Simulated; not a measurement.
# Zr: a trial structure relaxed

Aim: relax Zr from this start, Te type (C2/m, No. 12), and see where it ends.

Program: an electronic-structure code. Level of theory: DFT PBE, scalar-relativistic, plane waves, PAW. These are calculated values, not measurements.

## 1. The structure to begin with

It takes space group C2/m (No. 12, monoclinic). Conventional cell: a = 7.851 Å, b = 4.397 Å, c = 3.671 Å, α = 90.00°, β = 91.89°, γ = 90.00°. Around Zr (site symmetry m) lie 6 Zr at 2.77 to 3.01 Å. Zr (site symmetry 2/m) is surrounded by 6 Zr at 2.77 to 2.88 Å.

Cell or atoms stand a little off a more symmetric structure (R-3m at a tolerance of 0.3 Å), so results at this geometry aren't those of that ideal crystal.

Structure file:

```cif
data_structure
_symmetry_space_group_name_H-M 'C2/m'
_symmetry_Int_Tables_number 12
_cell_length_a 7.8511
_cell_length_b 4.3968
_cell_length_c 3.6709
_cell_angle_alpha 90.000
_cell_angle_beta 91.888
_cell_angle_gamma 90.000
_cell_volume 126.65
loop_
_atom_site_label
_atom_site_type_symbol
_atom_site_symmetry_multiplicity
_atom_site_Wyckoff_symbol
_atom_site_fract_x
_atom_site_fract_y
_atom_site_fract_z
_atom_site_occupancy
Zr1 Zr 4 i 0.67600 0.00000 0.67500 1
Zr2 Zr 2 a 0.00000 0.00000 0.00000 1
```

## 2. A first look at the start

The input, input.yaml:

```yaml
crystal:
  lattice:
    - [3.9255314817, -2.1983940506, 0.0]
    - [3.9255314817, 2.1983940506, 0.0]
    - [-0.120943195, 0.0, 3.6689501923]
  atoms:
    - { symbol: Zr, position: [0.676, 0.676, 0.675] }
    - { symbol: Zr, position: [0.324, 0.324, 0.325] }
    - { symbol: Zr, position: [0.0, 0.0, 0.0] }
basis:
  ecutwfc: 420
kpoints:
  mp_grid: { grid: [6, 6, 6] }
hamiltonian:
  xc: pbe
scf:
  occupations: { method: gaussian, width: 0.1 }
  lower_state_search: "off"
output:
  forces: true
  stress: true
  eigenvalues: true
```

Output, shortened:

```text
Warning: RAYON_NUM_THREADS=1 ignored (pool sized by the plan → 1); use --threads N
[...]
Pseudopotentials: kind: paw
Pseudopotential: Zr, paw, valence charge 12, recommended cutoff 420 eV (normal), Zr.paw
Functional definition: PBE
[...]
Crystal: 3 atoms, lattice volume = 63.325 Å³
Basis set: ecut = 420 eV, 1253 PW (Γ), exchange–correlation on 64×64×50 points (8 copies of the dense FFT grid, shifted against one another)
Bands: 22, of which v1, the nominal top of the filled ones, is band 18 counted from 1 (17 counted from 0)
Symmetry: 4 space group operations
Space group: C2/m (ITA 12), of the structure as read, at distance tolerance 4.0e-5 Å
k-points: 68 of 216
[...]
SCF iter   6: F=-12550.308361 eV  HF=-12550.308361 eV  |F-HF|=8.93e-9  |Δ(HF+E_count)|=   1.00e-7  Δρ=1.43e-5  dr2=9.65e-8  ethr=2.78e-10  ⟨swp⟩=3.1  Hψ=5430  notcnv=0
[...]
SCF converged after 6 iterations
Free energy (F): -12550.308361 eV
[...]
E sigma→0 (E₀):  -12550.298227 eV
Entropy (-TS):   -0.020267 eV (-6.756 meV/atom)
Fermi energy:    15.206336 eV
[...]
--- Forces (eV/Å), atoms counted from 1 ---
  atom   1  Zr    -0.72355288     0.00000000    -0.12495300
  atom   2  Zr     0.72355288    -0.00000000     0.12495300
  atom   3  Zr     0.00000000     0.00000000     0.00000000
[...]
--- Stress (GPa, compression-positive) ---
       15.330355      -0.000000       0.285987
       -0.000000      14.848403      -0.000000
        0.285987      -0.000000      -3.181332
  P = ⅓ Tr σ = 8.9991 GPa (89.991 kbar)
--- Band table (eV; the first three rows and the last of 68) ---
[... band rows left out ...]
[...]
```

It took 4 s on 1 thread of an x86-64 CPU, shared host; peak memory 0.42 GiB.

From the probe: pressure 9.0 GPa, largest force 0.73 eV/Å, gap on this mesh none (metal). With stress or forces this large, a rough relaxation on a coarse mesh goes ahead of the careful one.

(Part 1 of 3 ends here.)
